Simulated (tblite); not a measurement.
**GFN2-xTB run of AlSiH5Se (SMILES [AlH2][SiH2][SeH])**

We compute the response to a field of AlSiH5Se. 

The calculation is run with tblite 0.8.0.

14 further runs of the same task are left out: 14 set aside as unsound or not needed.

### 1 Starting point

AlSiH5Se: 8 atoms, total charge 0, spin state singlet. SMILES: `[AlH2][SiH2][SeH]`. Geometry: a GFN2-xTB relaxation, a rough one for these elements and not checked as a minimum. This is one conformer, not always the lowest.

Bond lengths: Al1–Si2 2.439 Å, Si2–Se3 2.356 Å, Al1–H4 1.559 Å, Al1–H5 1.558 Å, Si2–H6 1.481 Å, Si2–H7 1.481 Å, Se3–H8 1.431 Å. Angles: Al1–Si2–Se3 95.9°, Al1–Si2–H6 123.0°, Al1–Si2–H7 126.1°, Se3–Si2–H6 101.5°, Se3–Si2–H7 101.7°, Si2–Al1–H4 122.8°, Si2–Al1–H5 123.8°, Si2–Se3–H8 97.6°, H6–Si2–H7 102.7°, H4–Al1–H5 112.8°.

### 2 The response to a field at GFN2-xTB

File input.xyz:

```xyz
8

Al    -0.951030     1.025920    -1.187860
Si     0.827330     0.094070     0.197180
Se    -0.489820    -1.592920     1.182930
H     -1.669180     0.206530    -2.302660
H     -1.629620     2.402050    -0.917150
H      1.364700     0.783710     1.392380
H      1.995320    -0.678260    -0.284080
H      0.552310    -2.241100     1.919260
```

File xtb_job.py:

```python
import json
import numpy as np
from tblite.interface import Calculator
from tblite.library import ffi
from tblite.interface import symbols_to_numbers

symbols = list(map(str, np.loadtxt("input.xyz", skiprows=2, usecols=0, dtype=str, ndmin=1)))
numbers = np.array(symbols_to_numbers(symbols))
positions = np.loadtxt("input.xyz", skiprows=2, usecols=(1, 2, 3), ndmin=2) / 0.52917721

def dipole(field):
    tb = Calculator("GFN2-xTB", numbers, positions, charge=0, uhf=0)
    tb.set("verbosity", 0)
    tb.set("accuracy", 0.01)
    tb.add("electric-field", ffi.new("double[3]", list(field)))
    return tb.singlepoint()

F = 0.001  # field step, atomic units
wfn = dipole([0.0, 0.0, 0.0])
alpha = np.array([(dipole(F * v).get('dipole') - dipole(-F * v).get('dipole')) / (2 * F) for v in np.eye(3)])
print(f"E = {wfn.get('energy'):.8f} Eh")
print("polarizability tensor (bohr^3)")
for row in alpha:
    print("".join(f"{v:12.4f}" for v in row))
w = np.linalg.eigvalsh((alpha + alpha.T) / 2)
print("principal values", np.round(w, 3), " isotropic %.3f" % w.mean())
out = {k: np.asarray(wfn.get(k)).tolist() for k in ("energy", "gradient", "charges", "dipole", "orbital-energies", "orbital-occupations")}
out.update(symbols=symbols, positions=(positions * 0.529177210903).tolist(), alpha=alpha.tolist())
json.dump(out, open("results.json", "w"))
```

Run with:

```sh
$ python xtb_job.py
```

Output:

```text
E = -8.52278699 Eh
polarizability tensor (bohr^3)
    107.3800      5.5348      5.0786
      5.5344    114.7846    -25.0597
      5.0786    -25.0600    100.2998
principal values [ 79.498 109.264 133.702]  isotropic 107.488
```

Run time: 0.45 s. Hardware: 1 thread of Intel Xeon at 2.50GHz (Skylake/Cascade Lake), shared host.

### 3 What came out

At GFN2-xTB:

```
                  quantity        value
              total energy  -8.52279 Eh
             dipole moment       3.84 D
               HOMO energy    -10.35 eV
               LUMO energy     -7.13 eV
             HOMO–LUMO gap      3.22 eV
  largest force on an atom   0.012 eV/Å
mean static polarisability  107.5 bohr³
```
